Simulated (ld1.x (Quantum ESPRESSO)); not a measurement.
**Pseudopotential generation for germanium: ultrasoft, PBE**

Task: generate the file, and judge it by its errors in other configurations, its logarithmic derivatives, its ghosts and its cutoff.

The numbers are computed with ld1.x (Quantum ESPRESSO) 7.5 (PBE, scalar-relativistic, spin-unpolarised reference atom).

## (1) The design

The settings as typed:

```json
{
  "element": "germanium (Ge, Z = 32)",
  "type": "ultrasoft",
  "frozen core": "[Ne]",
  "valence charge": "22",
  "reference configuration": "3s2 3p6 3d10 4s2 4p1 (charge +1)",
  "partial waves": "3s (bound): rcut 0.85, rcutus 1.00 bohr; 4s (bound): rcut 0.85, rcutus 1.00 bohr; 3p (bound): rcut 0.90, rcutus 0.95 bohr; 4p (bound): rcut 0.90, rcutus 0.95 bohr; 3d (bound): rcut 0.60, rcutus 0.80 bohr; 3d channel at -2.3 Ry: rcut 0.60, rcutus 0.80 bohr",
  "local potential": "all-electron potential smoothed inside 0.65 bohr (lloc = -2)",
  "core correction": "not asked for",
  "augmentation charge": "built from norm-conserving waves at rcut, not smoothed further"
}
```

An earlier all-electron run gives the scale for the radii.

All-electron outer shells of the reference configuration (PBE, scalar-relativistic, ld1.x):

| shell | level (eV) | outermost node (bohr) | outermost maximum (bohr) |
| --- | --- | --- | --- |
| 2s | -1380.83 | 0.06 | 0.18 |
| 2p | -1207.76 | – | 0.14 |
| 3s | -177.52 | 0.26 | 0.54 |
| 3p | -124.65 | 0.23 | 0.54 |
| 3d | -38.32 | – | 0.50 |
| 4s | -19.86 | 0.77 | 1.71 |
| 4p | -11.24 | 0.82 | 2.08 |

## (2) Generating the potential

Ge.in reads:

```
 &input
   title='Ge', zed=32., rel=1, dft='PBE', iswitch=3,
   config='[Ar] 3d10 4s2 4p1',
   nld=3, rlderiv=1.10, eminld=-15.0, emaxld=5.0, deld=0.04
 /
 &inputp
   pseudotype=3, tm=.true., lloc=-2, rcloc=0.65,
   nlcc=.false.,
   file_pseudopw='Ge.UPF', file_wfcaegen='ae.wfc', file_wfcncgen='nc.wfc', file_beta='beta', file_chi='chi', file_wfcusgen='us.wfc'
 /
6
3S  1  0   2.00   0.00  0.85  1.00  0.0
4S  2  0   2.00   0.00  0.85  1.00  0.0
3P  2  1   6.00   0.00  0.90  0.95  0.0
4P  3  1   1.00   0.00  0.90  0.95  0.0
3D  3  2  10.00   0.00  0.60  0.80  0.0
3D  3  2   0.00  -2.30  0.60  0.80  0.0
 &test
   configts(1)='3s2 3p6 3d10 4s2 4p1'
 /
```

Command:

```sh
$ ld1.x < Ge.in > Ge.out
```

Output in Ge.out (without the banner and most projector matrices):

```text
     Program LD1 v.7.5
     --------------------------- All-electron run ----------------------------

     Ge
     scalar relativistic calculation

     atomic number is 32.00
     dft =PBE   lsd =0 sic =0 latt =0  beta=0.20 tr2=1.0E-14
     Exchange-correlation= PBE
                           (   1   4   3   4   0   0   0)
     mesh =1207 r(mesh) = 100.41023 a.u. xmin = -7.00 dx = 0.01250
     1 Ry =  13.60569312 eV, c = 137.03599908

     n l     nl                  e(Ry)          e(Ha)          e(eV)
     1 0     1S 1( 2.00)      -806.3012      -403.1506    -10970.2868
     2 0     2S 1( 2.00)      -101.4893       -50.7447     -1380.8324
     2 1     2P 1( 6.00)       -88.7687       -44.3843     -1207.7591
     3 0     3S 1( 2.00)       -13.0472        -6.5236      -177.5166
     3 1     3P 1( 6.00)        -9.1614        -4.5807      -124.6470
     3 2     3D 1(10.00)        -2.8164        -1.4082       -38.3186
     4 0     4S 1( 2.00)        -1.4596        -0.7298       -19.8584
     4 1     4P 1( 1.00)        -0.8263        -0.4131       -11.2421

     final scf error:  4.8E-15 reached in  33 iterations

     Etot =   -4197.122869 Ry,   -2098.561434 Ha,  -57104.765750 eV

     Ekin =    4273.191126 Ry,    2136.595563 Ha,   58139.727116 eV
     Encl =  -10095.359823 Ry,   -5047.679912 Ha, -137354.367721 eV
     Eh   =    1783.603090 Ry,     891.801545 Ha,   24267.156293 eV
     Exc  =    -158.557261 Ry,     -79.278631 Ha,   -2157.281438 eV

     normalization and overlap integrals

     s(1S/1S) =  1.000000  <r> =   0.0470  <r2> =    0.0030  r(max) =   0.0309
     s(2S/2S) =  1.000000  <r> =   0.2100  <r2> =    0.0520  r(max) =   0.1754
     s(2P/2P) =  1.000000  <r> =   0.1837  <r2> =    0.0414  r(max) =   0.1418
     s(3S/3S) =  1.000000  <r> =   0.6242  <r2> =    0.4495  r(max) =   0.5402
     s(3P/3P) =  1.000000  <r> =   0.6470  <r2> =    0.4929  r(max) =   0.5402
     s(3D/3D) =  1.000000  <r> =   0.7349  <r2> =    0.6921  r(max) =   0.5012
     s(4S/4S) =  1.000000  <r> =   2.0298  <r2> =    4.7228  r(max) =   1.7062
     s(4P/4P) =  1.000000  <r> =   2.5549  <r2> =    7.5850  r(max) =   2.0839

     ------------------------ End of All-electron run ------------------------

     --------------------- Generating US pseudopotential ---------------------

      Generating local potential from pseudized AE potential:
      Matching radius rcloc =   0.6500
      Enforcing V''(0)=0 (lloc=-2)

      Local pseudo, rcloc= 0.644 Estimated cut-off energy=    74.80 Ry

      Wfc   3S  rcut= 0.847  Using Troullier-Martins method
      Wfc-us  3S rcutus= 1.009  Estimated cut-off energy=    52.93 Ry

      Wfc   4S  rcut= 0.847  Using Troullier-Martins method
      Wfc-us  4S rcutus= 1.009  Estimated cut-off energy=   107.76 Ry

      Wfc   3P  rcut= 0.891  Using Troullier-Martins method
      Wfc-us  3P rcutus= 0.960  Estimated cut-off energy=    90.03 Ry

      Wfc   4P  rcut= 0.891  Using Troullier-Martins method
      Wfc-us  4P rcutus= 0.960  Estimated cut-off energy=   162.71 Ry

      Wfc   3D  rcut= 0.597  Using Troullier-Martins method
      Wfc-us  3D rcutus= 0.806  Estimated cut-off energy=   176.45 Ry

      Wfc   3D  rcut= 0.597  Using Troullier-Martins method
      Wfc-us  3D rcutus= 0.806  Estimated cut-off energy=   178.63 Ry

     ------------------- End of pseudopotential generation -------------------

     [... the all-electron block is printed once more ...]


     Computing logarithmic derivative in   1.09476
     Computing logarithmic derivative in   1.09476
     Computing the partial wave expansion
     R is outside the sphere for l=    0 j= 0.00
     R is outside the sphere for l=    0 j= 0.00
     R is outside the sphere for l=    1 j= 0.00
     R is outside the sphere for l=    1 j= 0.00
     R is outside the sphere for l=    2 j= 0.00
     R is outside the sphere for l=    2 j= 0.00

     ---------------------- Testing the pseudopotential ----------------------

     Ge
     scalar relativistic calculation

     atomic number is 32.00   valence charge is 22.00
     dft =PBE   lsd =0 sic =0 latt =0  beta=0.20 tr2=1.0E-14
     mesh =1207 r(mesh) = 100.41023 xmin = -7.00 dx = 0.01250

     n l     nl             e AE (Ry)        e PS (Ry)    De AE-PS (Ry)
     1 0     3S   1( 2.00)      -13.04723      -13.29324        0.24601  !
     2 1     3P   1( 6.00)       -9.16139       -9.40737        0.24599  !
     3 2     3D   1(10.00)       -2.81637       -3.05771        0.24134  !
     2 0     4S   1( 2.00)       -1.45956       -1.27077       -0.18879  !
     3 1     4P   1( 1.00)       -0.82628       -0.78471       -0.04157  !

     eps = 1.4E-15  iter = 19

     Etot =   -4197.122869 Ry,   -2098.561434 Ha,  -57104.765750 eV
     Etotps =  -587.499676 Ry,    -293.749838 Ha,   -7993.340298 eV

     Ekin =     256.363327 Ry,     128.181664 Ha,    3488.000756 eV
     Encl =   -1337.262247 Ry,    -668.631124 Ha,  -18194.379758 eV
     Ehrt =     485.411850 Ry,     242.705925 Ha,    6604.364670 eV
     Ecxc =     -48.671940 Ry,     -24.335970 Ha,    -662.215476 eV
     Epseu=      56.659334 Ry,      28.329667 Ha,     770.889510 eV

     ---------------------- End of pseudopotential test ----------------------
```

Run time: 2.6 s. Hardware: 1 thread of Neoverse-V2, shared host. This counts the later configuration tests of the new file too.

Partial waves on a coarse radial grid (AE all-electron, PS pseudo):

```tsv
r (bohr)	3s AE	3s PS
0.050	0.1731	0.2612
0.100	-0.5481	0.5139
0.150	-0.7592	0.7500
0.200	-0.5155	0.9621
0.250	-0.0647	1.1444
0.300	0.4104	1.2922
0.350	0.8142	1.4026
0.400	1.1114	1.4746
0.450	1.3001	1.5089
0.500	1.3952	1.5077
0.550	1.4167	1.4748
0.600	1.3848	1.4151
0.650	1.3168	1.3342
0.700	1.2265	1.2380
0.750	1.1243	1.1326
0.800	1.0177	1.0234
0.850	0.9119	0.9152
0.900	0.8105	0.8118
0.950	0.7154	0.7157
1.000	0.6280	0.6280
1.050	0.5485	0.5485
1.100	0.4772	0.4772
1.150	0.4138	0.4138
1.200	0.3576	0.3576
1.250	0.3082	0.3082
1.300	0.2651	0.2651
```

(Part 1 of 2 ends here.)
